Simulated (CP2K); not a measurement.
# CH4F2O2Si (SMILES O[Si](O)(F)CF) at GFN2-xTB

Aim: the vertical ionisation energy of CH4F2O2Si at GFN2-xTB, from 2 runs. 

The results are computed with CP2K 2026.2.

6 further runs of the same task are left out: 1 that didn't finish, 5 set aside as unsound or not needed.

**1. The structure to begin with**

CH4F2O2Si: 10 atoms, total charge 0, spin state singlet. As SMILES, `O[Si](O)(F)CF`. The coordinates come from a GFN2-xTB relaxation. This is one conformer, not always the lowest.

Bond lengths: O1–Si2 1.604 Å, Si2–O3 1.611 Å, Si2–F4 1.615 Å, Si2–C5 1.901 Å, C5–F6 1.386 Å, O1–H7 0.955 Å, O3–H8 0.954 Å, C5–H9 1.091 Å, C5–H10 1.091 Å. Some angles: O1–Si2–O3 110.8°, O1–Si2–F4 109.1°, O1–Si2–C5 106.4°, O3–Si2–F4 107.1°, O3–Si2–C5 115.1°, F4–Si2–C5 108.2°, Si2–C5–F6 110.4°, Si2–O1–H7 121.5°, Si2–O3–H8 121.5°, Si2–C5–H9 112.5°.

**2. Energy and forces at GFN2-xTB**

File molecule.xyz:

```xyz
10

O      1.312330    -0.122330    -1.305620
Si     0.223990    -0.485410    -0.184680
O      0.939140    -1.037640     1.149010
F     -0.728010    -1.667460    -0.736740
C     -0.839950     1.071570     0.055480
F     -1.409840     1.076980     1.318900
H      1.984520    -0.746880    -1.569220
H      0.443420    -1.205300     1.946980
H     -1.668560     1.125470    -0.652720
H     -0.257030     1.991000    -0.021390
```

File job.inp:

```
&GLOBAL
    PROJECT job
    RUN_TYPE ENERGY_FORCE
    PRINT_LEVEL MEDIUM
&END GLOBAL

&FORCE_EVAL
    METHOD Quickstep
    &DFT
        &QS
            METHOD XTB
            EPS_DEFAULT 1.0E-10
            &XTB
                GFN_TYPE TBLITE
                &TBLITE
                    METHOD GFN2
                &END TBLITE
                CHECK_ATOMIC_CHARGES F
            &END XTB
        &END QS
        &POISSON
            PERIODIC NONE
            POISSON_SOLVER ANALYTIC
        &END POISSON
        &SCF
            SCF_GUESS ATOMIC
            EPS_SCF 1.0E-07
            MAX_SCF 150
            ADDED_MOS 8
            &DIAGONALIZATION
                ALGORITHM STANDARD
            &END DIAGONALIZATION
            &MIXING
                METHOD DIRECT_P_MIXING
                ALPHA 0.4
            &END MIXING
            &SMEAR ON
                METHOD FERMI_DIRAC
                ELECTRONIC_TEMPERATURE [K] 300
            &END SMEAR
        &END SCF
        &PRINT
            &MOMENTS
                PERIODIC F
                REFERENCE COM
                MAX_MOMENT 1
            &END MOMENTS
            &MO ON
                ENERGIES T
                OCCUPATION_NUMBERS T
                NDIGITS 6
                &EACH
                    QS_SCF 0
                &END EACH
                ADD_LAST NUMERIC
            &END MO
            &HIRSHFELD OFF
            &END HIRSHFELD
        &END PRINT
    &END DFT
    &SUBSYS
        &CELL
            ABC 11.7 11.7 11.5
            PERIODIC NONE
        &END CELL
        &TOPOLOGY
            COORD_FILE_NAME molecule.xyz
            COORD_FILE_FORMAT XYZ
            &CENTER_COORDINATES
            &END CENTER_COORDINATES
        &END TOPOLOGY
    &END SUBSYS
    &PRINT
        &FORCES ON
        &END FORCES
    &END PRINT
&END FORCE_EVAL
```

Run with:

```sh
$ OMP_NUM_THREADS=1 cp2k.psmp job.inp > job.out
```

What it wrote:

```text
CP2K| version string:                                       CP2K version 2026.2
[...]
 GLOBAL| Method name                                                        CP2K
[...]
 GLOBAL| Run type                                                   ENERGY_FORCE
[...]
                             - Atoms:                                         10
[...]
                             - Spherical basis functions:                     33
[...]
 Number of electrons:                                                         38
[...]
  *** SCF run converged in    18 steps ***
[...]
  Fermi energy:                                                -0.16396740234966
[...]
 TB_DIPOLE| Moment [Debye]          2.10275710      -0.64043736      -0.51517905
 TB_DIPOLE| Derivative [a.u.]       0.00000000       0.00000000       0.00000000
[...]
 ENERGY| Total FORCE_EVAL ( QS ) energy [hartree]            -23.656833455037059
 FORCES| Atomic forces [hartree/bohr]
 FORCES|   Atom     x               y               z               |f|
 FORCES|      1 -1.74817883E-05  9.96475183E-05  7.44758600E-05   1.25626011E-04
 FORCES|      2  5.55636694E-05  2.28173932E-05 -1.31817335E-04   1.44857739E-04
 FORCES|      3 -1.93037413E-05  8.39165524E-05 -9.96316473E-06   8.66826791E-05
 FORCES|      4 -2.50302446E-05 -9.16078831E-05  7.37558699E-06   9.52518591E-05
 FORCES|      5 -5.83034960E-05  2.27955368E-04  2.02942917E-04   3.10722988E-04
 FORCES|      6  1.69933091E-04  3.63458385E-05 -3.61432999E-04   4.01038762E-04
 FORCES|      7  3.77239333E-06 -8.58148151E-05 -8.01329791E-06   8.62706578E-05
 FORCES|      8  1.09153388E-05 -8.33298029E-05  6.06082211E-05   1.03616394E-04
 FORCES|      9  1.12063589E-04  5.66201215E-05  1.30405726E-04   1.81024140E-04
 FORCES|     10 -2.32128811E-04 -2.66550291E-04  3.54184851E-05   3.55228534E-04
 FORCES| Sum    -3.26155119E-16 -1.11401773E-16  4.68172051E-17
 FORCES| Total atomic force                                       3.47820884E-16
[...]
```

Run time: 0.44 s. Hardware: 1 thread of Arm Neoverse N1, shared host; peak memory 0.14 GiB.

**3. The doublet cation, same level**

molecule.xyz is that of step 2.

File gas.inp:

```
&GLOBAL
 PROJECT_NAME gas
 RUN_TYPE ENERGY_FORCE
 PRINT_LEVEL MEDIUM
&END GLOBAL

&FORCE_EVAL
 METHOD QS
 &DFT
  CHARGE 1
  MULTIPLICITY 2
  UKS T
  &QS
   METHOD XTB
   EPS_DEFAULT 1.0E-10
   &XTB
    GFN_TYPE TBLITE
    &TBLITE
     METHOD GFN2
    &END TBLITE
    CHECK_ATOMIC_CHARGES F
   &END XTB
  &END QS
  ! no periodic images
  &POISSON
   PERIODIC NONE
   POISSON_SOLVER ANALYTIC
  &END POISSON
  &SCF
   SCF_GUESS ATOMIC
   EPS_SCF 1.0E-07
   MAX_SCF 150
   ADDED_MOS 8
   &DIAGONALIZATION
    ALGORITHM STANDARD
   &END DIAGONALIZATION
   &MIXING
    METHOD DIRECT_P_MIXING
    ALPHA 0.4
   &END MIXING
   &SMEAR ON
    METHOD FERMI_DIRAC
    ELECTRONIC_TEMPERATURE [K] 300
   &END SMEAR
  &END SCF
  ! extra output
  &PRINT
   &MOMENTS
    PERIODIC F
    REFERENCE COM
    MAX_MOMENT 1
   &END MOMENTS
   &MO ON
    ENERGIES T
    OCCUPATION_NUMBERS T
    NDIGITS 6
    &EACH
     QS_SCF 0
    &END EACH
    ADD_LAST NUMERIC
   &END MO
   &HIRSHFELD OFF
   &END HIRSHFELD
  &END PRINT
 &END DFT
 ! structure
 &SUBSYS
  &CELL
   ABC 11.7 11.7 11.5
   PERIODIC NONE
  &END CELL
  &TOPOLOGY
   COORD_FILE_NAME molecule.xyz
   COORD_FILE_FORMAT XYZ
   &CENTER_COORDINATES
   &END CENTER_COORDINATES
  &END TOPOLOGY
 &END SUBSYS
 &PRINT
  &FORCES ON
  &END FORCES
 &END PRINT
&END FORCE_EVAL
```

Run with:

```sh
$ OMP_NUM_THREADS=1 cp2k.psmp gas.inp > gas.out
```

What it wrote:

```text
CP2K| version string:                                       CP2K version 2026.2
[...]
 GLOBAL| Method name                                                        CP2K
[...]
 GLOBAL| Run type                                                   ENERGY_FORCE
[...]
                             - Atoms:                                         10
[...]
                             - Spherical basis functions:                     33
[...]
 Number of electrons:                                                         19
[...]
  *** SCF run converged in    23 steps ***
[...]
  Fermi energy:                                                -0.68001161460423
[...]
 TB_DIPOLE| Moment [Debye]          1.12624586       1.63318454      -0.12174529
 TB_DIPOLE| Derivative [a.u.]       0.00000000       0.00000000       0.00000000
[...]
 ENERGY| Total FORCE_EVAL ( QS ) energy [hartree]            -23.105609813705346
 FORCES| Atomic forces [hartree/bohr]
 FORCES|   Atom     x               y               z               |f|
 FORCES|      1 -2.06227729E-02  6.68890014E-03  1.44494579E-02   2.60543082E-02
 FORCES|      2  4.41127703E-02 -5.23868602E-02 -1.70387468E-02   7.05736389E-02
 FORCES|      3 -1.63519288E-02  1.79320948E-02 -1.26919417E-02   2.73866936E-02
 FORCES|      4 -9.71283259E-04  1.59232006E-02  5.75537200E-03   1.69592457E-02
 FORCES|      5 -4.12195154E-02  3.98694231E-02  3.75879129E-02   6.85672702E-02
 FORCES|      6  1.65045936E-02 -4.98833857E-03 -3.07379517E-02   3.52435356E-02
 FORCES|      7  5.88487183E-03 -1.97402400E-03 -4.03065398E-03   7.40099039E-03
 FORCES|      8  2.16435366E-03 -6.55171251E-03  1.09075396E-02   1.29067341E-02
 FORCES|      9 -1.73992307E-03 -1.13093050E-02 -5.18760938E-03   1.25633993E-02
 FORCES|     10  1.22388339E-02 -3.20337837E-03  9.86621133E-04   1.26895276E-02
 FORCES| Sum    -9.71445147E-17 -9.97465999E-18  1.47451495E-17
 FORCES| Total atomic force                                       9.87621891E-17
[...]
```

Wall time 0.48 s (1 thread of Arm Neoverse N1, shared host); peak memory 0.14 GiB.

**4. What came out**

At GFN2-xTB:

```
                                                    quantity         value
                             singlet CH4F2O2Si: total energy  -23.65683 Eh
singlet CH4F2O2Si: dipole moment (from atomic charges alone)        2.26 D
                              singlet CH4F2O2Si: HOMO energy     -11.62 eV
                              singlet CH4F2O2Si: LUMO energy      -3.58 eV
                            singlet CH4F2O2Si: HOMO–LUMO gap       8.03 eV
                 singlet CH4F2O2Si: largest force on an atom    0.021 eV/Å
                                doublet cation: total energy  -23.10561 Eh
          doublet cation: HOMO energy (highest over α and β)     -18.66 eV
           doublet cation: LUMO energy (lowest over α and β)     -18.35 eV
                    doublet cation: largest force on an atom    3.629 eV/Å
          vertical ionisation energy (to the doublet cation)     15.000 eV
```

**Reading.** Removing an electron at fixed nuclei costs 15.00 eV (1447 kJ/mol). xTB total energies overstate such differences by several eV unless an empirical shift is taken off; none is applied here. The dipole (singlet CH4F2O2Si) comes from point charges on the atoms alone, without atomic dipoles, so it is partial.
